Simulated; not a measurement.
**B4Ru: one candidate of a structure search**

Aim: relax a trial structure of B4Ru and see where it ends.

Computed with an electronic-structure code (DFT PBE, scalar-relativistic, plane waves, PAW, unless a step's input says otherwise).

2 further runs of the same task are left out: 1 that didn't finish, 1 set aside as unsound or not needed.

### Step 1. The structure to begin with

The structure is hexagonal, space group P6/mmm (No. 191). The conventional cell has a = 2.967 Å, b = 2.967 Å, c = 5.585 Å, α = 90.00°, β = 90.00°, γ = 120.00°. B (site symmetry mmm) is surrounded by 6 B at 1.48 Å. B (site symmetry 6/mmm) is surrounded by 6 B at 1.48 Å. Ru (site symmetry 6/mmm) has 14 B at 2.79 to 3.16 Å and 6 Ru at 2.97 Å in its first shell of neighbours.

Coordinates:

```cif
data_structure
_symmetry_space_group_name_H-M 'P 1'
_symmetry_Int_Tables_number 1
_cell_length_a 2.9672
_cell_length_b 2.9672
_cell_length_c 5.5854
_cell_angle_alpha 90.000
_cell_angle_beta 90.000
_cell_angle_gamma 120.000
_cell_volume 42.59
loop_
_atom_site_label
_atom_site_type_symbol
_atom_site_fract_x
_atom_site_fract_y
_atom_site_fract_z
_atom_site_occupancy
B1 B 0.50000 0.00000 0.00000 1
B2 B 0.00000 0.50000 0.00000 1
B3 B 0.50000 0.50000 0.00000 1
B4 B 0.00000 0.00000 0.00000 1
Ru1 Ru 0.00000 0.00000 0.50000 1
```

A structure generator made this guess: random cell by space group and Wyckoff sites (P6/mmm, No. 191). Lengths come from tabulated atomic sizes and are only a guess.

### Step 2. Probe: one point on a coarse mesh

Input file input.yaml:

```yaml
crystal:
  lattice:
    - [2.96723311, 0.0, 0.0]
    - [-1.48361656, 2.56969926, 0.0]
    - [0.0, 0.0, 5.58535994]
  atoms:
    - { symbol: B, position: [0.5, 0.0, 0.0] }
    - { symbol: B, position: [0.0, 0.5, 0.0] }
    - { symbol: B, position: [0.5, 0.5, 0.0] }
    - { symbol: B, position: [0.0, 0.0, 0.0] }
    - { symbol: Ru, position: [0.0, 0.0, 0.5] }
basis:
  ecutwfc: 420
kpoints:
  mp_grid: { grid: [6, 6, 4] }
hamiltonian:
  xc: pbe
scf:
  occupations: { method: gaussian, width: 0.1 }
  lower_state_search: "off"
output:
  forces: true
  stress: true
  eigenvalues: true
```

Launch:

```console
> dft run input.yaml --threads 1 --pin off --max-ram 2560MiB --backend cpu --events-out ev --progress --plain --runs-dir out
```

Standard output, cut to the lines that bear on the results:

```text
[...]
SCF converged after 12 iterations
Free energy (F): -6491.461804 eV
[...]
E sigma→0 (E₀):  -6491.446834 eV
Entropy (-TS):   -0.029940 eV (-5.988 meV/atom)
Fermi energy:    14.173961 eV
[...]
--- Forces (eV/Å), atoms counted from 1 ---
  atom   1  B      0.00000000     0.00000000     0.00000000
  atom   2  B      0.00000000     0.00000000     0.00000000
  atom   3  B      0.00000000     0.00000000     0.00000000
  atom   4  B      0.00000000     0.00000000     0.00000000
  atom   5  Ru    -0.00000000     0.00000000     0.00000000
[...]
--- Stress (GPa, compression-positive) ---
      121.254461       0.000000       0.000000
        0.000000     121.254461       0.000000
        0.000000       0.000000      -2.961721
  P = ⅓ Tr σ = 79.8491 GPa (798.491 kbar)
--- Band table (eV; the first three rows and the last of 21) ---
  k-point 0: bands = ["-57.7805", "-27.7902", "-27.6175", "-27.6175", "-6.2703", "2.4376", "2.4376", "2.4925", "2.8642", "9.9158", "12.6186", "13.1395", "13.1395", "14.5205", "14.5205", "18.5216", "18.5216", "18.5312", "19.4535"]
[...]
```

It took 3.1 s on 1 thread of Intel Xeon at 2.50GHz (Skylake/Cascade Lake), shared host; peak memory 0.32 GiB.

The probe gives pressure 79.8 GPa, largest force 0.00 eV/Å, gap on this mesh none (metal). A guess like this is first relaxed loosely on the coarse mesh.

### Step 3. A loose first relaxation

Changes to input.yaml since step 2:

```diff
@@ -24 +24,6 @@
   eigenvalues: true
+relax:
+  adjacent_minimum: "off"
+  f_tol: 0.04
+  max_steps: 70
+  cell: { stress_tol: 0.4 }
```

Launch:

```console
> dft run input.yaml --threads 1 --pin off --max-ram 2560MiB --backend cpu --events-out ev --progress --plain --runs-dir out
```

Standard output:

```text
Warning: RAYON_NUM_THREADS=1 ignored (pool sized by the plan → 1); use --threads N
Engine: dft, x86_64-unknown-linux-gnu
Pseudopotentials: kind: paw
Pseudopotential: B, paw, valence charge 3, recommended cutoff 420 eV (normal), B.paw
Pseudopotential: Ru, paw, valence charge 16, recommended cutoff 420 eV (normal), Ru.paw
Functional definition: PBE
  parameter kappa = 0.804
  parameter beta = 0.06672455060314922
  exchange = pbe_x(kappa = kappa, mu = beta*pi^2/3)
  correlation = pbe_c(beta = beta)
Crystal: 5 atoms, lattice volume = 42.588 Å³
Basis set: ecut = 420 eV, 835 PW (Γ), exchange–correlation on 40×40×80 points (8 copies of the dense FFT grid, shifted against one another)
Bands: 19, of which v1, the nominal top of the filled ones, is band 14 counted from 1 (13 counted from 0)
Symmetry: 24 space group operations
Space group: P6/mmm (ITA 191), of the structure as read, at distance tolerance 3.5e-5 Å
k-points: 21 of 144
Non-local potential: B, projectors of the file, l = 0: 2, l = 1: 2, l = 2: 1
Non-local potential: Ru, projectors of the file, l = 0: 3, l = 1: 2, l = 2: 2, l = 3: 1
PAW form: soft (Blöchl's): semilocal exchange-correlation on the pseudo side does not see the compensation charge
PAW one-centre angular grid: B, 110 points (default); XC on 64 Gauss nodes
PAW one-centre angular grid: Ru, 590 points (default); XC on 64 Gauss nodes
Initial density: superposition of atomic densities (neutral atoms: chi_scale 0, normalization atom), corrected by the library's trained network
Initial wavefunctions: pseudopotential atomic-orbital guess
Functional: x = pbe(κ = 0.804, μ = 0.2195149727645171), c = pbe(β = 0.06672455060314922)
SCF iter   1: F=—  HF=-6491.952886 eV  |F-HF|=—  |Δ(HF+E_count)|=         —  Δρ=4.10e-2  dr2=3.02e0  ethr=1.77e-3  ⟨swp⟩=5.8  Hψ=2014  notcnv=0
preconditioner: auto → Kerker (q_TF=auto, 2.544 Å⁻¹)  [metal: Δε(μ)=0.101 eV  Ē_g=10.133 eV  σ=0.100 eV  W_gap=0.44  n_scr=10 (ndim 8)  ℏωp=25.4 eV  f_vac=0.000  D(μ)=2.51/eV (n_scr^D=22)]
SCF iter   2: F=—  HF=-6491.689521 eV  |F-HF|=—  |Δ(HF+E_count)|=   2.63e-1  Δρ=2.65e-2  dr2=1.46e0  ethr=1.77e-3  ⟨swp⟩=1.9  Hψ=617  notcnv=0  defer=7
SCF iter   3: F=—  HF=-6491.507408 eV  |F-HF|=—  |Δ(HF+E_count)|=   1.82e-1  Δρ=3.46e-2  dr2=1.96e0  ethr=1.77e-3  ⟨swp⟩=2.5  Hψ=731  notcnv=0  defer=8
SCF iter   4: F=—  HF=-6491.489120 eV  |F-HF|=—  |Δ(HF+E_count)|=   1.83e-2  Δρ=1.24e-2  dr2=2.85e-1  ethr=1.77e-3  ⟨swp⟩=1.7  Hψ=510  notcnv=0  defer=9
SCF iter   5: F=—  HF=-6491.478195 eV  |F-HF|=—  |Δ(HF+E_count)|=   1.09e-2  Δρ=9.92e-3  dr2=1.93e-1  ethr=1.02e-3  ⟨swp⟩=1.0  Hψ=424  notcnv=0  defer=9
SCF iter   6: F=—  HF=-6491.464540 eV  |F-HF|=—  |Δ(HF+E_count)|=   1.37e-2  Δρ=5.22e-3  dr2=4.89e-2  ethr=6.90e-4  ⟨swp⟩=1.0  Hψ=389  notcnv=0  defer=9
SCF iter   7: F=—  HF=-6491.462777 eV  |F-HF|=—  |Δ(HF+E_count)|=   1.76e-3  Δρ=4.19e-3  dr2=3.12e-2  ethr=1.74e-4  ⟨swp⟩=1.0  Hψ=421  notcnv=0  defer=9
SCF iter   8: F=—  HF=-6491.461834 eV  |F-HF|=—  |Δ(HF+E_count)|=   9.44e-4  Δρ=8.17e-4  dr2=1.19e-3  ethr=1.11e-4  ⟨swp⟩=1.0  Hψ=413  notcnv=0  defer=9
SCF iter   9: F=—  HF=-6491.461804 eV  |F-HF|=—  |Δ(HF+E_count)|=   2.98e-5  Δρ=4.83e-4  dr2=4.28e-4  ethr=4.25e-6  ⟨swp⟩=1.1  Hψ=391  notcnv=0  defer=9
SCF iter  10: F=—  HF=-6491.461787 eV  |F-HF|=—  |Δ(HF+E_count)|=   1.71e-5  Δρ=3.99e-5  dr2=2.82e-6  ethr=1.53e-6  ⟨swp⟩=1.0  Hψ=389  notcnv=0  defer=9
SCF iter  11: F=—  HF=-6491.461804 eV  |F-HF|=—  |Δ(HF+E_count)|=   1.70e-5  Δρ=1.43e-5  dr2=3.01e-7  ethr=1.01e-8  ⟨swp⟩=1.8  Hψ=439  notcnv=0  defer=9
SCF iter  12: F=-6491.461804 eV  HF=-6491.461804 eV  |F-HF|=5.09e-8  |Δ(HF+E_count)|=   1.23e-8  Δρ=6.01e-6  dr2=5.38e-8  ethr=3.57e-10  ⟨swp⟩=6.8  Hψ=1486  notcnv=0
SCF 1 converged in 12 iterations: F = -6491.461804 eV  dr2 = 5.38e-8
relax step   1: F+E_penalty+E_count = -6491.46180375 eV  Δ(F+E_penalty+E_count) = +0.000e0 eV  max|allowed force component| = 3.024e-30 eV/Å  Δτ_max = 0.0000 Å  P = +79.848 GPa  Ω = 42.588 Å³  (12 SCF iters, dr2 threshold 1.00e-7 eV, accepted)
Crystal: 5 atoms, lattice volume = 44.998 Å³
Basis set: ecut = 420 eV, 893 PW (Γ), exchange–correlation on 40×40×80 points (8 copies of the dense FFT grid, shifted against one another)
Initial density: handed on by an earlier stage of this run
Initial wavefunctions: those handed on with the density
SCF iter   1: F=—  HF=-6494.245632 eV  |F-HF|=—  |Δ(HF+E_count)|=         —  Δρ=4.39e-2  dr2=2.51e0  ethr=3.10e-3  ⟨swp⟩=6.4  Hψ=1954  notcnv=0
preconditioner: auto → Kerker (q_TF=auto, 2.521 Å⁻¹)  [metal: Δε(μ)=0.050 eV  Ē_g=9.488 eV  σ=0.100 eV  W_gap=0.27  n_scr=10 (ndim 8)  ℏωp=24.8 eV  f_vac=0.000  D(μ)=4.73/eV (n_scr^D=66)]
SCF iter   2: F=—  HF=-6494.043096 eV  |F-HF|=—  |Δ(HF+E_count)|=   2.03e-1  Δρ=2.30e-2  dr2=8.14e-1  ethr=3.10e-3  ⟨swp⟩=1.2  Hψ=572  notcnv=0
SCF iter   3: F=—  HF=-6494.067137 eV  |F-HF|=—  |Δ(HF+E_count)|=   2.40e-2  Δρ=3.05e-2  dr2=1.53e0  ethr=2.91e-3  ⟨swp⟩=1.8  Hψ=437  notcnv=0
SCF iter   4: F=—  HF=-6493.994913 eV  |F-HF|=—  |Δ(HF+E_count)|=   7.22e-2  Δρ=7.91e-3  dr2=1.10e-1  ethr=2.91e-3  ⟨swp⟩=1.1  Hψ=492  notcnv=0  defer=2
SCF iter   5: F=—  HF=-6493.991733 eV  |F-HF|=—  |Δ(HF+E_count)|=   3.18e-3  Δρ=5.41e-4  dr2=1.68e-4  ethr=3.92e-4  ⟨swp⟩=1.0  Hψ=398  notcnv=0  defer=7
SCF iter   6: F=—  HF=-6493.991716 eV  |F-HF|=—  |Δ(HF+E_count)|=   1.66e-5  Δρ=2.15e-4  dr2=4.00e-5  ethr=5.99e-7  ⟨swp⟩=2.4  Hψ=661  notcnv=0  defer=7
SCF iter   7: F=—  HF=-6493.991718 eV  |F-HF|=—  |Δ(HF+E_count)|=   2.06e-6  Δρ=2.95e-4  dr2=1.43e-4  ethr=1.43e-7  ⟨swp⟩=1.0  Hψ=391  notcnv=0  defer=7  recentre
SCF iter   8: F=—  HF=-6493.991714 eV  |F-HF|=—  |Δ(HF+E_count)|=   3.85e-6  Δρ=3.55e-5  dr2=2.05e-6  ethr=1.43e-7  ⟨swp⟩=1.0  Hψ=390  notcnv=0  defer=7
SCF iter   9: F=—  HF=-6493.991714 eV  |F-HF|=—  |Δ(HF+E_count)|=   2.06e-8  Δρ=2.44e-5  dr2=8.43e-7  ethr=1.79e-9  ⟨swp⟩=6.2  Hψ=1457  notcnv=0
SCF iter  10: F=-6493.991714 eV  HF=-6493.991714 eV  |F-HF|=2.36e-7  |Δ(HF+E_count)|=   1.93e-8  Δρ=1.32e-5  dr2=2.52e-7  ethr=1.79e-9  ⟨swp⟩=3.0  Hψ=910  notcnv=0
SCF 2 converged in 10 iterations: F = -6493.991714 eV  dr2 = 2.52e-7
relax step   2: F+E_penalty+E_count = -6493.99171391 eV  Δ(F+E_penalty+E_count) = -2.530e0 eV  max|allowed force component| = 2.209e-30 eV/Å  Δτ_max = 0.0000 Å  P = +43.756 GPa  Ω = 44.998 Å³  energy of the carried Pulay correction = -1.509e-3 eV  (10 SCF iters, dr2 threshold 5.00e-7 eV, accepted)
Crystal: 5 atoms, lattice volume = 46.535 Å³
Basis set: ecut = 420 eV, 929 PW (Γ), exchange–correlation on 40×40×80 points (8 copies of the dense FFT grid, shifted against one another)
SCF iter   1: F=—  HF=-6495.892401 eV  |F-HF|=—  |Δ(HF+E_count)|=         —  Δρ=3.41e-2  dr2=1.45e0  ethr=3.10e-3  ⟨swp⟩=6.4  Hψ=2030  notcnv=0
preconditioner: auto → Kerker (q_TF=auto, 2.507 Å⁻¹)  [metal: Δε(μ)=0.056 eV  Ē_g=9.006 eV  σ=0.100 eV  W_gap=0.30  n_scr=10 (ndim 8)  ℏωp=24.3 eV  f_vac=0.000  D(μ)=3.11/eV (n_scr^D=34)]
SCF iter   2: F=—  HF=-6495.815395 eV  |F-HF|=—  |Δ(HF+E_count)|=   7.70e-2  Δρ=1.17e-2  dr2=1.22e-1  ethr=3.10e-3  ⟨swp⟩=1.0  Hψ=567  notcnv=0
SCF iter   3: F=—  HF=-6495.799354 eV  |F-HF|=—  |Δ(HF+E_count)|=   1.60e-2  Δρ=3.91e-3  dr2=1.16e-2  ethr=4.36e-4  ⟨swp⟩=1.0  Hψ=390  notcnv=0  defer=1
SCF iter   4: F=—  HF=-6495.797095 eV  |F-HF|=—  |Δ(HF+E_count)|=   2.26e-3  Δρ=1.05e-3  dr2=4.68e-4  ethr=4.13e-5  ⟨swp⟩=1.7  Hψ=506  notcnv=0  defer=1
SCF iter   5: F=—  HF=-6495.797122 eV  |F-HF|=—  |Δ(HF+E_count)|=   2.76e-5  Δρ=3.66e-4  dr2=1.42e-4  ethr=1.67e-6  ⟨swp⟩=2.8  Hψ=678  notcnv=0  defer=1
SCF iter   6: F=—  HF=-6495.797117 eV  |F-HF|=—  |Δ(HF+E_count)|=   5.06e-6  Δρ=5.50e-5  dr2=2.36e-6  ethr=5.06e-7  ⟨swp⟩=1.0  Hψ=390  notcnv=0  defer=1
SCF iter   7: F=-6495.797117 eV  HF=-6495.797117 eV  |F-HF|=1.64e-7  |Δ(HF+E_count)|=   6.46e-8  Δρ=1.81e-5  dr2=2.02e-7  ethr=1.79e-9  ⟨swp⟩=7.4  Hψ=1781  notcnv=0
SCF 3 converged in 7 iterations: F = -6495.797117 eV  dr2 = 2.02e-7
relax step   3: F+E_penalty+E_count = -6495.79711700 eV  Δ(F+E_penalty+E_count) = -1.805e0 eV  max|allowed force component| = 1.735e-30 eV/Å  Δτ_max = 0.0000 Å  P = +17.203 GPa  Ω = 46.535 Å³  energy of the carried Pulay correction = -1.297e-3 eV  (7 SCF iters, dr2 threshold 5.00e-7 eV, accepted)
[... from here on, the SCF cycles and remarks between the steps are left out ...]
relax step   4: F+E_penalty+E_count = -6496.75588461 eV  Δ(F+E_penalty+E_count) = -9.588e-1 eV  max|allowed force component| = 1.473e-30 eV/Å  Δτ_max = 0.0000 Å  P = +6.220 GPa  Ω = 46.276 Å³  energy of the carried Pulay correction = +9.711e-4 eV  (7 SCF iters, dr2 threshold 5.00e-7 eV, accepted)
relax step   5: F+E_penalty+E_count = -6497.41104556 eV  Δ(F+E_penalty+E_count) = -6.552e-1 eV  max|allowed force component| = 1.058e-30 eV/Å  Δτ_max = 0.0000 Å  P = +2.601 GPa  Ω = 45.154 Å³  energy of the carried Pulay correction = +4.171e-3 eV  (6 SCF iters, dr2 threshold 5.00e-7 eV, accepted)
relax step   6: F+E_penalty+E_count = -6497.82939718 eV  Δ(F+E_penalty+E_count) = -4.184e-1 eV  max|allowed force component| = 9.105e-31 eV/Å  Δτ_max = 0.0000 Å  P = +2.653 GPa  Ω = 43.849 Å³  energy of the carried Pulay correction = +7.670e-3 eV  (6 SCF iters, dr2 threshold 5.00e-7 eV, accepted)
relax step   7: F+E_penalty+E_count = -6497.86730810 eV  Δ(F+E_penalty+E_count) = -3.791e-2 eV  max|allowed force component| = 6.903e-31 eV/Å  Δτ_max = 0.0000 Å  P = -7.511 GPa  Ω = 45.211 Å³  energy of the carried Pulay correction = +7.155e-3 eV  (6 SCF iters, dr2 threshold 5.00e-7 eV, accepted)
relax step   8: F+E_penalty+E_count = -6497.90793368 eV  Δ(F+E_penalty+E_count) = -4.063e-2 eV  max|allowed force component| = 1.210e-30 eV/Å  Δτ_max = 0.0000 Å  P = +0.167 GPa  Ω = 43.810 Å³  energy of the carried Pulay correction = +8.755e-3 eV  (6 SCF iters, dr2 threshold 5.00e-7 eV, accepted)
relax step   9: F+E_penalty+E_count = -6498.03351742 eV  Δ(F+E_penalty+E_count) = -1.256e-1 eV  max|allowed force component| = 1.630e-30 eV/Å  Δτ_max = 0.0000 Å  P = +3.309 GPa  Ω = 43.810 Å³  stress off target by 4.89e0 GPa  SCF on the basis re-selected at this cell (its energy is not comparable with the rows above)  (6 SCF iters)
relax step  10: F+E_penalty+E_count = -6498.04450159 eV  Δ(F+E_penalty+E_count) = -1.098e-2 eV  max|allowed force component| = 6.574e-31 eV/Å  Δτ_max = 0.0000 Å  P = +0.497 GPa  Ω = 44.318 Å³  energy of the carried Pulay correction = -1.089e-3 eV  (6 SCF iters, dr2 threshold 5.00e-7 eV, accepted)
relax step  11: F+E_penalty+E_count = -6498.04464118 eV  Δ(F+E_penalty+E_count) = -1.396e-4 eV  max|allowed force component| = 2.603e-30 eV/Å  Δτ_max = 0.0000 Å  P = +0.062 GPa  Ω = 44.402 Å³  energy of the carried Pulay correction = -1.280e-3 eV  (6 SCF iters, dr2 threshold 5.00e-7 eV, accepted)
iter 1 solved again at ethr=2.16e-7 eV; its pass at ethr=3.10e-3 eV (dr2=6.06e-5 eV) is discarded
SCF iter   1: F=—  HF=-6498.045973 eV  |F-HF|=—  |Δ(HF+E_count)|=         —  Δρ=6.86e-5  dr2=2.32e-7  ethr=2.16e-7  ⟨swp⟩=3.3  Hψ=2936  notcnv=0
preconditioner: auto → none  [metal: Δε(μ)=0.013 eV  Ē_g=9.029 eV  σ=0.100 eV  W_gap=0.07  n_scr=8 (ndim 8)  ℏωp=24.9 eV  f_vac=0.000  D(μ)=3.33/eV (n_scr^D=40)]
SCF iter   2: F=—  HF=-6498.045994 eV  |F-HF|=—  |Δ(HF+E_count)|=   2.10e-5  Δρ=3.45e-5  dr2=5.42e-8  ethr=8.30e-10  ⟨swp⟩=2.3  Hψ=671  notcnv=0
iter 3 did not close the SCF: its close was put off for the readings that it lacked (scf_convergence_deferred on its scf_iter line)
SCF iter   3: F=-6498.045994 eV  HF=-6498.045994 eV  |F-HF|=2.42e-10  |Δ(HF+E_count)|=   2.33e-7  Δρ=3.02e-6  dr2=1.42e-9  ethr=1.94e-10  ⟨swp⟩=2.0  Hψ=509  notcnv=0
iter 4 did not close the SCF: its close was put off for the readings that it lacked (scf_convergence_deferred on its scf_iter line)
SCF iter   4: F=-6498.045994 eV  HF=-6498.045994 eV  |F-HF|=4.91e-11  |Δ(HF+E_count)|=  8.26e-10  Δρ=5.31e-7  dr2=8.36e-11  ethr=5.07e-12  ⟨swp⟩=2.1  Hψ=699  notcnv=0
iter 5 did not close the SCF: its close was put off for the readings that it lacked (scf_convergence_deferred on its scf_iter line)
SCF iter   5: F=-6498.045994 eV  HF=-6498.045994 eV  |F-HF|=0.00e0  |Δ(HF+E_count)|=  1.82e-11  Δρ=1.29e-7  dr2=2.83e-12  ethr=1.00e-12  ⟨swp⟩=1.2  Hψ=404  notcnv=0
SCF iter   6: F=-6498.045994 eV  HF=-6498.045994 eV  |F-HF|=9.09e-13  |Δ(HF+E_count)|=  2.73e-12  Δρ=2.47e-8  dr2=1.04e-13  ethr=1.00e-12  ⟨swp⟩=2.0  Hψ=1002  notcnv=0
SCF 12 converged in 6 iterations: F = -6498.045994 eV  dr2 = 1.04e-13
relax step  12: F+E_penalty+E_count = -6498.04599424 eV  Δ(F+E_penalty+E_count) = -1.353e-3 eV  max|allowed force component| = 2.314e-30 eV/Å  Δτ_max = 0.0000 Å  P = +0.057 GPa  Ω = 44.402 Å³  stress off target by 5.87e-2 GPa  SCF on the basis re-selected at this cell (its energy is not comparable with the rows above)  (6 SCF iters)
basis re-selected at this cell: Δ(F+E_penalty+E_count) = -1.353e-3 eV, ΔP = -0.005 GPa vs the last step (what re-selecting the basis moved, of the pressure what is left beyond the Pulay correction that the steps carried, after the strain that the cell walked since its last selection, with what the two solves' SCF thresholds leave and, on support functions, any second-order correction that the steps lacked; it is no measure of the basis error at this ecutwfc). This SCF's stress stands 5.87e-2 GPa from its target on what of the cell is left free (relax.cell.stress_tol is 4.00e-1 GPa) and its largest allowed force component is 2.31e-30 eV/Å (relax.f_tol is 4.00e-2 eV/Å): within both
SCF converged after 6 iterations
Free energy (F): -6498.045994 eV
Harris-Foulkes:  -6498.045994 eV  (|F-HF|=9.09e-13)
Internal energy: -6498.029349 eV  (E = F + TS)
E sigma→0 (E₀):  -6498.037672 eV
Entropy (-TS):   -0.016645 eV (-3.329 meV/atom)
Fermi energy:    14.225215 eV
--- Per-component energies (eV) ---
  E_band       = -126.945340
  E_kinetic    = 721.003897
  E_local      = -1977.948875  (includes V_loc(G=0)·N_el)
  E_nonlocal   = 390.940016
  E_hartree    = 683.271956
  E_xc         = -319.439454
  E_vxc        = -392.243406  (∫ρ·V_xc dr)
  E_paw        = -3777.158463  (= ΣΔE_a)
  E_vpaw       = -235.240687  (= ΣTr[D̂ρ^β])
  E_aug_tail   = -0.000190  (compensation charges beyond the density's cutoff)
  E_ewald      = -2218.698235
  E_smearing   = -0.016645  (= −TS)
  E_closure    = 0.000000  (closes the sum)
  Σ components = -6498.045994   (vs F -6498.045994, Δ=0.00e0)
--- Forces (eV/Å), atoms counted from 1 ---
  atom   1  B      0.00000000     0.00000000     0.00000000
  atom   2  B      0.00000000    -0.00000000     0.00000000
  atom   3  B      0.00000000     0.00000000     0.00000000
  atom   4  B      0.00000000     0.00000000     0.00000000
  atom   5  Ru     0.00000000    -0.00000000     0.00000000
  max |Σ_I F_I| component: 4.86e-30 eV/Å
--- Stress (GPa, compression-positive) ---
        0.058705       0.000000       0.000000
        0.000000       0.058705       0.000000
        0.000000       0.000000       0.052652
  P = ⅓ Tr σ = 0.0567 GPa (0.567 kbar)
--- Band table (eV; the first three rows and the last of 21) ---
  k-point 0: bands = ["-58.0494", "-28.4311", "-27.9861", "-27.9861", "-2.9584", "5.4783", "5.4783", "5.7276", "6.8223", "9.4797", "11.6784", "11.6784", "12.4693", "12.4693", "13.7386", "15.9837", "15.9837", "18.4438", "18.7522"]
  k-point 1: bands = ["-58.0494", "-28.4319", "-27.9856", "-27.9856", "-2.7166", "5.2447", "5.2447", "5.6411", "5.7479", "9.6942", "11.9175", "11.9175", "13.2725", "13.2725", "14.8987", "15.1292", "15.1292", "16.9228", "19.4818"]
  k-point 2: bands = ["-58.0495", "-28.4326", "-27.9851", "-27.9851", "-2.4409", "4.6779", "5.0369", "5.0369", "5.7682", "9.9532", "12.2552", "12.2552", "14.1906", "14.1906", "14.2760", "14.3642", "14.3642", "19.3054", "20.0230"]
  k-point 20: bands = ["-58.0466", "-28.4253", "-28.0152", "-28.0152", "0.9036", "0.9036", "1.0853", "7.8924", "9.8438", "9.8438", "10.1502", "10.1502", "14.1678", "14.1678", "14.2377", "14.2377", "14.3954", "21.0334", "22.7190"]
--- Relaxed structure (10 steps of the walk, 10 accepted, 2 SCFs on fresh bases) ---
  F+E_penalty+E_count = -6498.04599424 eV   max|allowed force component| = 2.314e-30 eV/Å   (the final SCF, on the basis selected at the relaxed cell)
  cell:  # Å, volume = 44.4022 Å³
    - [3.528349397887864, 3.432648140216482e-9, 8.182143581055264e-35]
    - [-1.7641747019166927, 3.0556402102820943, -2.8752885077164485e-33]
    - [1.5401627373359256e-34, -6.1606509493437034e-33, 4.118416317385371]
  atoms:
    - { symbol: B, position: [0.49999999999999994, 2.0027707555850663e-68, -1.3363823550460978e-51] }
    - { symbol: B, position: [-5.551115123125783e-17, 0.49999999999999994, 4.276423536147513e-50] }
    - { symbol: B, position: [0.5, 0.4999999999999999, 4.276423536147513e-50] }
    - { symbol: B, position: [6.9106408144729e-34, 1.0367371878465689e-33, -1.3177747429038154e-82] }
    - { symbol: Ru, position: [-2.5695140960435375e-33, -3.761182899480878e-33, 0.49999999999999994] }
```

Wall time 36 s (1 thread of Intel Xeon at 2.50GHz (Skylake/Cascade Lake), shared host); peak memory 0.35 GiB.

The steps of the relaxation:

```
step  E - E(step 1) (eV/cell)  largest force component (eV/Å)  pressure (GPa)  volume (Å³)
   1                   0.0000                          0.0000           79.85        42.59
   2                  -2.5299                          0.0000           43.76        45.00
   3                  -4.3353                          0.0000           17.20        46.53
   4                  -5.2941                          0.0000            6.22        46.28
   5                  -5.9492                          0.0000            2.60        45.15
   6                  -6.3676                          0.0000            2.65        43.85
   7                  -6.4055                          0.0000           -7.51        45.21
   8                  -6.4461                          0.0000            0.17        43.81
   9                  -6.5717                          0.0000            3.31        43.81
  10                  -6.5827                          0.0000            0.50        44.32
  11                  -6.5828                          0.0000            0.06        44.40
  12                  -6.5842                          0.0000            0.06        44.40
```

Step 1 is the start. Steps 9, 12 each repeat the geometry before them on a plane-wave basis chosen anew, so the energy can jump there without any move.

|  | before | after | change |
| --- | --- | --- | --- |
| a (Å) | 2.967 | 3.528 | +18.9 % |
| b (Å) | 2.967 | 3.528 | +18.9 % |
| c (Å) | 5.585 | 4.118 | -26.3 % |
| volume (Å³/atom) | 8.52 | 8.88 | +4.3 % |
| shortest distance (Å) | 1.484 | 1.764 | +18.9 % |
| space group (0.01 Å) | P6/mmm | P6/mmm | same |

Forces and stress were held to the start's 24 operations: a distortion of lower symmetry was not tested.

(Continued in part 2 of 4.)
